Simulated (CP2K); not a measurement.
**AlSi2H5O (SMILES [SiH3][Al]1[O][SiH2]1) at PBE0/TZV2P-MOLOPT-PBE0-GTH (core potential)**

What is the energy change on altering one bond length of AlSi2H5O at PBE0/TZV2P-MOLOPT-PBE0-GTH (core potential)? 

Program for the calculation: CP2K 2026.2.

3 further runs of the same task are left out: 3 set aside as unsound or not needed. Runs told in other sessions of the task aren't counted.

### Step 1. The structure to begin with

AlSi2H5O has 9 atoms, charge 0, and is taken as a singlet. As SMILES, `[SiH3][Al]1[O][SiH2]1`. The shape is that of a PBE0-D4/def2-TZVP optimisation.

Bond lengths: Si1–Al2 2.450 Å, Al2–O3 1.745 Å, Al2–Si4 2.280 Å, O3–Si4 1.688 Å, Si1–H5 1.488 Å, Si1–H6 1.489 Å, Si1–H7 1.487 Å, Si4–H8 1.490 Å, Si4–H9 1.490 Å. Some angles: Si1–Al2–O3 129.7°, Si1–Al2–Si4 177.0°, O3–Al2–Si4 47.3°, Al2–O3–Si4 83.2°, Al2–Si4–O3 49.5°, Al2–Si1–H5 109.6°, Al2–Si1–H6 109.4°, Al2–Si1–H7 111.5°, Al2–Si4–H8 126.2°, Al2–Si4–H9 126.3°.

### Step 2. A single-point energy at PBE0/TZV2P-MOLOPT-PBE0-GTH (core potential)

The input, mol.inp:

```
&GLOBAL
  PROJECT mol
  RUN_TYPE ENERGY
  PRINT_LEVEL MEDIUM
&END GLOBAL

&FORCE_EVAL
  METHOD QS
  &DFT
    BASIS_SET_FILE_NAME BASIS_MOLOPT_UZH
    BASIS_SET_FILE_NAME BASIS_ADMM_UZH
    POTENTIAL_FILE_NAME POTENTIAL_UZH
    ! Quickstep
    &QS
      METHOD GPW
      EPS_DEFAULT 1.0E-10
    &END QS
    &MGRID
      CUTOFF 400
      REL_CUTOFF 50
      NGRIDS 4
    &END MGRID
    ! no periodic images
    &POISSON
      PERIODIC NONE
      POISSON_SOLVER MULTIPOLE
    &END POISSON
    ! self-consistent field
    &SCF
      SCF_GUESS ATOMIC
      EPS_SCF 1.0E-06
      MAX_SCF 50
      &OT
        MINIMIZER DIIS
        PRECONDITIONER FULL_SINGLE_INVERSE
      &END OT
      &OUTER_SCF
        EPS_SCF 1.0E-06
        MAX_SCF 8
      &END OUTER_SCF
    &END SCF
    &XC
      &XC_FUNCTIONAL
        &PBE
          SCALE_X 0.75
          SCALE_C 1.0
        &END PBE
      &END XC_FUNCTIONAL
      ! exact exchange
      &HF
        FRACTION 0.25
        &SCREENING
          EPS_SCHWARZ 1.0E-09
        &END SCREENING
        &MEMORY
          MAX_MEMORY 1050
        &END MEMORY
      &END HF
    &END XC
    &AUXILIARY_DENSITY_MATRIX_METHOD
      ADMM_TYPE ADMMS
      EXCH_CORRECTION_FUNC PBEX
    &END AUXILIARY_DENSITY_MATRIX_METHOD
    ! extra output
    &PRINT
      &MOMENTS
        PERIODIC F
        REFERENCE COM
        MAX_MOMENT 1
      &END MOMENTS
      &MO_CUBES
        NLUMO 3
        NHOMO -1
        WRITE_CUBE F
      &END MO_CUBES
      &HIRSHFELD OFF
      &END HIRSHFELD
    &END PRINT
  &END DFT
  ! structure
  &SUBSYS
    ! vacuum box
    &CELL
      ABC 10.2 13.2 12.2
      PERIODIC NONE
    &END CELL
    &COORD
      SCALED T
      Si   0.45418137   0.64679545   0.36223770
      Al   0.50594608   0.50543182   0.48498361
      O    0.65473039   0.44358333   0.50723770
      Si   0.56511275   0.37446212   0.59630328
      H    0.34526961   0.61721970   0.28763115
      H    0.41033824   0.73537879   0.42825410
      H    0.56980882   0.67677273   0.29539344
      H    0.55773039   0.26462121   0.56893443
      H    0.60926961   0.38262121   0.71236885
    &END COORD
    &KIND Si
      BASIS_SET ORB TZV2P-MOLOPT-PBE0-GTH-q4
      BASIS_SET AUX_FIT admm-tzp-q4
      POTENTIAL GTH-PBE0-q4
    &END KIND
    &KIND Al
      BASIS_SET ORB TZV2P-MOLOPT-PBE0-GTH-q3
      BASIS_SET AUX_FIT admm-tzp-q3
      POTENTIAL GTH-PBE0-q3
    &END KIND
    &KIND O
      BASIS_SET ORB TZV2P-MOLOPT-PBE0-GTH-q6
      BASIS_SET AUX_FIT admm-tzp-q6
      POTENTIAL GTH-PBE0-q6
    &END KIND
    &KIND H
      BASIS_SET ORB TZV2P-MOLOPT-PBE0-GTH-q1
      BASIS_SET AUX_FIT admm-tzp-q1
      POTENTIAL GTH-PBE0-q1
    &END KIND
  &END SUBSYS
&END FORCE_EVAL
```

Run with:

```sh
$ OMP_NUM_THREADS=1 cp2k.psmp -i mol.inp > mol.out 2>&1
```

Output:

```text
CP2K| version string:                                       CP2K version 2026.2
[...]
 GLOBAL| Method name                                                        CP2K
[...]
 GLOBAL| Run type                                                         ENERGY
[...]
 DFT| Spin restricted Kohn-Sham (RKS) calculation                            RKS
 DFT| Multiplicity                                                             1
[...]
 DFT| Charge                                                                   0
[...]
 FUNCTIONAL| PBE:
 QS| Method:                                                                 GPW
[...]
 QS| Density cutoff [a.u.]:                                                200.0
[...]
 QS| Relative density cutoff [a.u.]:                                        25.0
[...]
                             - Atoms:                                          9
[...]
                             - Spherical basis functions:                    186
[...]
 Number of electrons:                                                         22
[...]
     1 OT DIIS     0.80E-01    5.1     0.10830967       -26.8490820539 -2.68E+01
[...]
    34 OT DIIS     0.80E-01    4.2     0.00000084       -28.8732102254 -5.05E-10
  *** SCF run converged in    34 steps ***
[...]
  Overlap energy of the core charge distribution:               0.00000006676984
  Self energy of the core charge distribution:                -73.93992757334867
  Core Hamiltonian energy:                                     19.72510113302457
  Hartree energy:                                              33.74105219274757
  Exchange-correlation energy:                                 -6.47796460534158
  Hartree-Fock Exchange energy:                                -1.92147143922404
  Total energy:                                               -28.87321022537231
[...]
                     Mulliken Population Analysis
 #  Atom  Element  Kind  Atomic population                           Net charge
       1     Si       1          3.777955                              0.222045
       2     Al       2          2.829813                              0.170187
       3     O        3          6.540634                             -0.540634
       4     Si       1          3.560775                              0.439225
       5     H        4          1.055945                             -0.055945
       6     H        4          1.056474                             -0.056474
       7     H        4          1.052244                             -0.052244
       8     H        4          1.063623                             -0.063623
       9     H        4          1.062537                             -0.062537
 # Total charge                             22.000000                  0.000000
[...]
  Dipole moment [Debye]
    X= -0.1494017E+01 Y=  0.1124517E+01 Z= -0.5683076E+00  Total=      1.9543792
[...]
 HOMO - LUMO gap [eV] :    4.301648
 ENERGY| Total FORCE_EVAL ( QS ) energy [hartree]            -28.873210225372311
[...]
```

Run time: 2.4 min. Hardware: 1 thread of Intel Xeon 6975P-C (Granite Rapids), shared host; peak memory 1.4 GiB.

### Step 3. The distorted shape at the same level

The input, qs.inp:

```
&GLOBAL
 PROJECT_NAME qs
 RUN_TYPE ENERGY
 PRINT_LEVEL MEDIUM
&END GLOBAL

&FORCE_EVAL
 METHOD Quickstep
 &DFT
  BASIS_SET_FILE_NAME BASIS_MOLOPT_UZH
  BASIS_SET_FILE_NAME BASIS_ADMM_UZH
  POTENTIAL_FILE_NAME POTENTIAL_UZH
  CHARGE 0
  MULTIPLICITY 1
  &QS
   METHOD GPW
   EPS_DEFAULT 1.0E-10
  &END QS
  &MGRID
   CUTOFF 400
   REL_CUTOFF 50
   NGRIDS 4
  &END MGRID
  &POISSON
   PERIODIC NONE
   POISSON_SOLVER MULTIPOLE
  &END POISSON
  ! SCF settings
  &SCF
   SCF_GUESS ATOMIC
   EPS_SCF 1.0E-06
   MAX_SCF 80
   ADDED_MOS 10
   &DIAGONALIZATION
    ALGORITHM STANDARD
   &END DIAGONALIZATION
   &MIXING
    METHOD DIRECT_P_MIXING
    ALPHA 0.4
   &END MIXING
  &END SCF
  ! exchange and correlation
  &XC
   &XC_FUNCTIONAL
    &PBE
     SCALE_X 0.75
     SCALE_C 1.0
    &END PBE
   &END XC_FUNCTIONAL
   ! exact exchange
   &HF
    FRACTION 0.25
    &SCREENING
     EPS_SCHWARZ 1.0E-09
     SCREEN_ON_INITIAL_P F
    &END SCREENING
    &INTERACTION_POTENTIAL
     POTENTIAL_TYPE COULOMB
    &END INTERACTION_POTENTIAL
    &MEMORY
     MAX_MEMORY 1050
    &END MEMORY
   &END HF
  &END XC
  &AUXILIARY_DENSITY_MATRIX_METHOD
   ADMM_TYPE ADMMS
   EXCH_CORRECTION_FUNC PBEX
  &END AUXILIARY_DENSITY_MATRIX_METHOD
  &PRINT
   &MOMENTS
    PERIODIC F
    REFERENCE COM
    MAX_MOMENT 1
   &END MOMENTS
   &MO ON
    ENERGIES T
    OCCUPATION_NUMBERS T
    NDIGITS 6
    &EACH
     QS_SCF 0
    &END EACH
    ADD_LAST NUMERIC
   &END MO
   &HIRSHFELD OFF
   &END HIRSHFELD
  &END PRINT
 &END DFT
 &SUBSYS
  &CELL
   ABC [angstrom] 10.2 15 12.2
   PERIODIC NONE
  &END CELL
  &COORD
   Si    -0.562538     3.457018    -0.934011
   Al    -0.034538     1.591018     0.563489
   O      1.483062     0.774618     0.834989
   Si     0.568962    -0.137782     1.921589
   H     -1.673438     3.066618    -1.844211
   H     -1.009738     4.626318    -0.128611
   H      0.616862     3.852718    -1.749511
   H      0.403300    -3.327600     1.187000
   H      1.019362    -0.030082     3.337589
  &END COORD
  &TOPOLOGY
   &CENTER_COORDINATES
   &END CENTER_COORDINATES
  &END TOPOLOGY
  &KIND Si
   BASIS_SET ORB TZV2P-MOLOPT-PBE0-GTH-q4
   BASIS_SET AUX_FIT admm-tzp-q4
   POTENTIAL GTH-PBE0-q4
  &END KIND
  &KIND Al
   BASIS_SET ORB TZV2P-MOLOPT-PBE0-GTH-q3
   BASIS_SET AUX_FIT admm-tzp-q3
   POTENTIAL GTH-PBE0-q3
  &END KIND
  &KIND O
   BASIS_SET ORB TZV2P-MOLOPT-PBE0-GTH-q6
   BASIS_SET AUX_FIT admm-tzp-q6
   POTENTIAL GTH-PBE0-q6
  &END KIND
  &KIND H
   BASIS_SET ORB TZV2P-MOLOPT-PBE0-GTH-q1
   BASIS_SET AUX_FIT admm-tzp-q1
   POTENTIAL GTH-PBE0-q1
  &END KIND
 &END SUBSYS
&END FORCE_EVAL
```

Run with:

```sh
$ OMP_NUM_THREADS=1 cp2k.psmp qs.inp > qs.out
```

Output, cut to the lines that bear on the results:

```text
CP2K| version string:                                       CP2K version 2026.2
[...]
 GLOBAL| Method name                                                        CP2K
[...]
 GLOBAL| Run type                                                         ENERGY
[...]
 DFT| Spin restricted Kohn-Sham (RKS) calculation                            RKS
 DFT| Multiplicity                                                             1
[...]
 DFT| Charge                                                                   0
[...]
 FUNCTIONAL| PBE:
 QS| Method:                                                                 GPW
[...]
 QS| Density cutoff [a.u.]:                                                200.0
[...]
 QS| Relative density cutoff [a.u.]:                                        25.0
[...]
                             - Atoms:                                          9
[...]
                             - Spherical basis functions:                    186
[...]
 Number of electrons:                                                         22
[...]
     1 P_Mix/Diag. 0.40E+00    5.9     1.68265781       -26.5534400681 -2.66E+01
[...]
    21 DIIS/Diag.  0.21E-06    4.8     0.00000063       -28.7170619924 -2.13E-13
  *** SCF run converged in    21 steps ***
[...]
  Overlap energy of the core charge distribution:               0.00000005462347
  Self energy of the core charge distribution:                -73.93992757334867
  Core Hamiltonian energy:                                     19.47838180828958
  Hartree energy:                                              33.96736361613044
  Exchange-correlation energy:                                 -6.35560844200654
  Hartree-Fock Exchange energy:                                -1.86727145607242
  Total energy:                                               -28.71706199238413
[...]
                     Mulliken Population Analysis
 #  Atom  Element  Kind  Atomic population                           Net charge
       1     Si       1          3.762377                              0.237623
       2     Al       2          2.792403                              0.207597
       3     O        3          6.493965                             -0.493965
[...]
  Dipole moment [Debye]
    X= -0.1526226E+01 Y=  0.5035262E+01 Z= -0.5659675E+00  Total=      5.2918383
 ENERGY| Total FORCE_EVAL ( QS ) energy [hartree]            -28.717061992384128
[...]
```

Wall time 1.7 min (1 thread of Intel Xeon 6975P-C (Granite Rapids), shared host); peak memory 1.7 GiB.

### Step 4. Outcome

At PBE0/TZV2P-MOLOPT-PBE0-GTH (core potential):

```
                                                          quantity         value
                                         first shape: total energy  -28.87321 Eh
                                        first shape: dipole moment        1.95 D
                                          first shape: HOMO energy      -6.14 eV
                                          first shape: LUMO energy      -1.84 eV
                                        first shape: HOMO–LUMO gap       4.30 eV
                                     distorted shape: total energy  -28.71706 Eh
                                    distorted shape: dipole moment        5.29 D
                                      distorted shape: HOMO energy      -5.75 eV
                                      distorted shape: LUMO energy      -3.35 eV
                                    distorted shape: HOMO–LUMO gap       2.40 eV
energy change with the Si4–H8 bond stretched from 1.490 to 3.277 Å      4.249 eV
```

**Reading.** With the Si4–H8 bond stretched from 1.490 to 3.277 Å the energy rises by 4.25 eV (410 kJ/mol). A restricted reference can't describe the breaking bond well at this length.
